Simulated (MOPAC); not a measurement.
# PM6 run of CH4F2SSn (SMILES [CH3][Sn]([F])([F])[SH]), part 2 of 2

MOPAC 23.2.5. The steps go on from the part before.

## 3. The doublet cation: a single-point energy at PM6

Input file job.mop:

```
PM6 UHF CHARGE=1 DOUBLET DISP 1SCF AUX(PRECISION=9) THREADS=1
PM6 energy

C -1.016312 1 -0.841425 1 -0.870858 1
Sn 0.491702 1 0.091982 1 0.247553 1
F 1.076940 1 -1.086579 1 1.715633 1
F 2.122269 1 0.349768 1 -0.832109 1
S 0.004123 1 2.243842 1 1.198914 1
H -0.680352 1 -1.042962 1 -1.889933 1
H -1.299426 1 -1.797832 1 -0.427027 1
H -1.915530 1 -0.229319 1 -0.936566 1
H 1.269385 1 2.617342 1 1.524100 1
```

The run is started by

```sh
mopac job.mop
```

job.out:

```text
MOPAC v23.2.5
PM6 CALCULATION RESULTS

 *  PM6        - The PM6 Hamiltonian to be used
 *  DOUBLET    - SPIN STATE DEFINED AS A DOUBLET
 *  UHF        - UNRESTRICTED HARTREE-FOCK CALCULATION
 *
 *
 *
 *                 CHARGE ON SYSTEM = +1
 *
 *
 *
 *  1SCF       - DO 1 SCF AND THEN STOP
 *  THREADS=1  - MULTI-THREADING NOT USED
 *  AUX        - OUTPUT AUXILIARY INFORMATION
 *  DISP       - PRINT DISPERSION AND HYDROGEN BOND ENERGIES
PM6 UHF CHARGE=1 DOUBLET DISP 1SCF AUX(PRECISION=9) THREADS=1
 PM6 energy

   ATOM   CHEMICAL          X               Y               Z
  NUMBER   SYMBOL      (ANGSTROMS)     (ANGSTROMS)     (ANGSTROMS)

     1       C         -1.01631200  *  -0.84142500  *  -0.87085800  *
     2      Sn          0.49170200  *   0.09198200  *   0.24755300  *
     3       F          1.07694000  *  -1.08657900  *   1.71563300  *
     4       F          2.12226900  *   0.34976800  *  -0.83210900  *
     5       S          0.00412300  *   2.24384200  *   1.19891400  *
     6       H         -0.68035200  *  -1.04296200  *  -1.88993300  *
     7       H         -1.29942600  *  -1.79783200  *  -0.42702700  *
     8       H         -1.91553000  *  -0.22931900  *  -0.93656600  *
     9       H          1.26938500  *   2.61734200  *   1.52410000  *

          CARTESIAN COORDINATES

    NO.       ATOM           X           Y           Z

     1         C         -1.0163     -0.8414     -0.8709
     2        Sn          0.4917      0.0920      0.2476
     3         F          1.0769     -1.0866      1.7156
     4         F          2.1223      0.3498     -0.8321
     5         S          0.0041      2.2438      1.1989
     6         H         -0.6804     -1.0430     -1.8899
     7         H         -1.2994     -1.7978     -0.4270
     8         H         -1.9155     -0.2293     -0.9366
     9         H          1.2694      2.6173      1.5241

           Empirical Formula: C H4 Sn F2 S  =     9 atoms

      MOLECULAR POINT GROUP   :   C1

 DOUBLET STATE CALCULATION

          UHF CALCULATION, NO. OF ALPHA ELECTRONS =   16
                           NO. OF BETA  ELECTRONS =   15

 -------------------------------------------------------------------------------
 PM6 UHF CHARGE=1 DOUBLET DISP 1SCF AUX(PRECISION=9) THREADS=1
 PM6 energy

     1SCF WAS SPECIFIED, SO BFGS WAS NOT USED
     SCF FIELD WAS ACHIEVED

                              PM6 CALCULATION

          FINAL HEAT OF FORMATION =         78.07520 KCAL/MOL =     326.66665 KJ/MOL

          TOTAL ENERGY            =     -31369.21318 KCAL/MOL = ELECTRONIC ENERGY + CORE-CORE REPULSION
          ENERGY OF ATOMS         =      31447.28839 KCAL/MOL
                              SUM =         78.07520 KCAL/MOL
          DISPERSION ENERGY       =          0.00000 KCAL/MOL
                              SUM =         78.07520 KCAL/MOL = FINAL HEAT OF FORMATION

          TOTAL ENERGY            =      -1360.29783 EV
          ELECTRONIC ENERGY       =      -3321.87221 EV
          CORE-CORE REPULSION     =       1961.57438 EV
          COSMO AREA              =        140.76 SQUARE ANGSTROMS
          COSMO VOLUME            =        133.88 CUBIC ANGSTROMS

          IONIZATION POTENTIAL    =         16.532980 EV
          ALPHA SOMO LUMO (EV)    =        -16.633 -6.900
          BETA  SOMO LUMO (EV)    =        -16.533 -9.214
          NO. OF ALPHA ELECTRONS  =         16
          NO. OF BETA  ELECTRONS  =         15
          MOLECULAR WEIGHT        =        204.7894         POINT GROUP:  C1

          MOLECULAR DIMENSIONS (Angstroms)

            Atom       Atom       Distance
            H     9    H     7     5.46804
            H     8    F     3     3.73743
            F     4    S     5     3.00927

          SCF CALCULATIONS        =          1

          WALL-CLOCK TIME         =      0.023 SECONDS
          COMPUTATION TIME        =      0.021 SECONDS

   ATOM   CHEMICAL          X               Y               Z
  NUMBER   SYMBOL      (ANGSTROMS)     (ANGSTROMS)     (ANGSTROMS)

     1       C         -1.01631200  *  -0.84142500  *  -0.87085800  *
     2      Sn          0.49170200  *   0.09198200  *   0.24755300  *
     3       F          1.07694000  *  -1.08657900  *   1.71563300  *
     4       F          2.12226900  *   0.34976800  *  -0.83210900  *
     5       S          0.00412300  *   2.24384200  *   1.19891400  *
     6       H         -0.68035200  *  -1.04296200  *  -1.88993300  *
     7       H         -1.29942600  *  -1.79783200  *  -0.42702700  *
     8       H         -1.91553000  *  -0.22931900  *  -0.93656600  *
     9       H          1.26938500  *   2.61734200  *   1.52410000  *

                             CARTESIAN COORDINATES

   1    C       -1.016312000    -0.841425000    -0.870858000
   2   Sn        0.491702000     0.091982000     0.247553000
   3    F        1.076940000    -1.086579000     1.715633000
   4    F        2.122269000     0.349768000    -0.832109000
   5    S        0.004123000     2.243842000     1.198914000
   6    H       -0.680352000    -1.042962000    -1.889933000
   7    H       -1.299426000    -1.797832000    -0.427027000
   8    H       -1.915530000    -0.229319000    -0.936566000
   9    H        1.269385000     2.617342000     1.524100000

           Empirical Formula: C H4 Sn F2 S  =     9 atoms

      MOLECULAR POINT GROUP   :   C1

          ALPHA EIGENVALUES
 -42.59606 -42.54722 -36.60503 -29.04857 -21.41513 -20.12238 -19.22476 -19.17504
 -19.02593 -18.85266 -18.56496 -18.53638 -17.75624 -17.21659 -17.14572 -16.63297
  -6.89976  -6.71559  -5.91156  -5.87893  -5.67031  -5.66285  -3.70820  -3.10221
  -2.81853  -2.10642   1.12414   1.29382   2.44408

           BETA EIGENVALUES
 -42.57689 -42.54177 -32.23765 -29.04999 -21.33027 -19.80102 -19.17007 -19.14616
 -18.87617 -18.86184 -18.55189 -18.49583 -17.54051 -16.74621 -16.53298  -9.21423
  -7.12759  -6.52851  -6.15956  -5.67153  -5.64888  -5.51786  -3.53472  -3.05666
  -2.78031  -2.11393   1.12302   1.29195   2.44353

              NET ATOMIC CHARGES AND DIPOLE CONTRIBUTIONS

  ATOM NO.   TYPE          CHARGE      No. of ELECS.   s-Pop       p-Pop       d-Pop
    1          C          -0.811862        4.8119     1.12014     3.69172
    2         Sn           1.678229        2.3218     1.06709     1.25468
    3          F          -0.478505        7.4785     1.97935     5.49915
    4          F          -0.486999        7.4870     1.97932     5.50767
    5          S           0.203418        5.7966     1.91827     3.69737     0.18094
    6          H           0.231637        0.7684     0.76836
    7          H           0.231465        0.7685     0.76854
    8          H           0.207169        0.7928     0.79283
    9          H           0.225449        0.7746     0.77455
 DIPOLE           X         Y         Z       TOTAL
 POINT-CHG.    -4.691     5.974     1.009     7.662
 HYBRID        -0.054     0.957     0.593     1.128
 SUM           -4.745     6.931     1.602     8.551

          ATOMIC ORBITAL ELECTRON POPULATIONS

     Atom    s        px        py        pz      x^2-y^2     xz        z^2       yz        xy
    1  C   1.12014   1.21032   1.23835   1.24304
    2 Sn   1.06709   0.46386   0.37033   0.42050
    3  F   1.97935   1.94883   1.80359   1.74673
    4  F   1.97932   1.68461   1.97920   1.84386
    5  S   1.91827   1.26947   1.37365   1.05425   0.07612   0.01396   0.03502   0.03195   0.02390
    6  H   0.76836
    7  H   0.76854
    8  H   0.79283
    9  H   0.77455

                    (SZ)    =    0.500000
                    (S**2)  =    0.760383

          ATOMIC ORBITAL SPIN POPULATIONS

    Atom   Total    s     px     py     pz   x^2-y^2  xz     z^2    yz     xy
         Atomic
    1  C -0.0054 -0.000 -0.001 -0.002 -0.002
    2 Sn -0.0207 -0.001 -0.001 -0.014 -0.005
    3  F  0.0075  0.000  0.001  0.002  0.005
    4  F  0.0019  0.000  0.002 -0.000 -0.000
    5  S  1.0416  0.019  0.024  0.215  0.808 -0.011 -0.000 -0.002 -0.005 -0.007
    6  H -0.0001 -0.000
    7  H  0.0000  0.000
    8  H  0.0001  0.000
    9  H -0.0249 -0.025

 *                    *
 * JOB ENDED NORMALLY *
 *                    *

 TOTAL JOB TIME:             0.04 SECONDS

 == MOPAC DONE ==
```

It took 0.04 s on 1 thread of Arm Neoverse N1, shared host.

## 4. Summary of results

What follows sums up all 2 parts.

At PM6:

| quantity | value |
| --- | --- |
| run 2, PM6: heat of formation | -144.6 kcal/mol |
| run 2, PM6: lowest harmonic wavenumber | 59 cm⁻¹ |
| run 2, PM6: highest harmonic wavenumber | 2796 cm⁻¹ |
| run 2, PM6: zero-point energy | 119.3 kJ/mol |
| doublet cation: total energy | -49.99002 Eh |
| doublet cation: HOMO energy (over α and β) | -16.53 eV |
| doublet cation: LUMO energy (over α and β) | -9.21 eV |
| doublet cation: heat of formation | 78.1 kcal/mol |
| doublet cation: ⟨S²⟩ | 0.760 |
| vertical ionisation energy (to the doublet cation) | 9.655 eV |

**Reading.** The vertical ionisation energy comes to 9.65 eV (223 kcal/mol). All 21 modes (run 2, PM6) are real, so the shape is a minimum at this level.
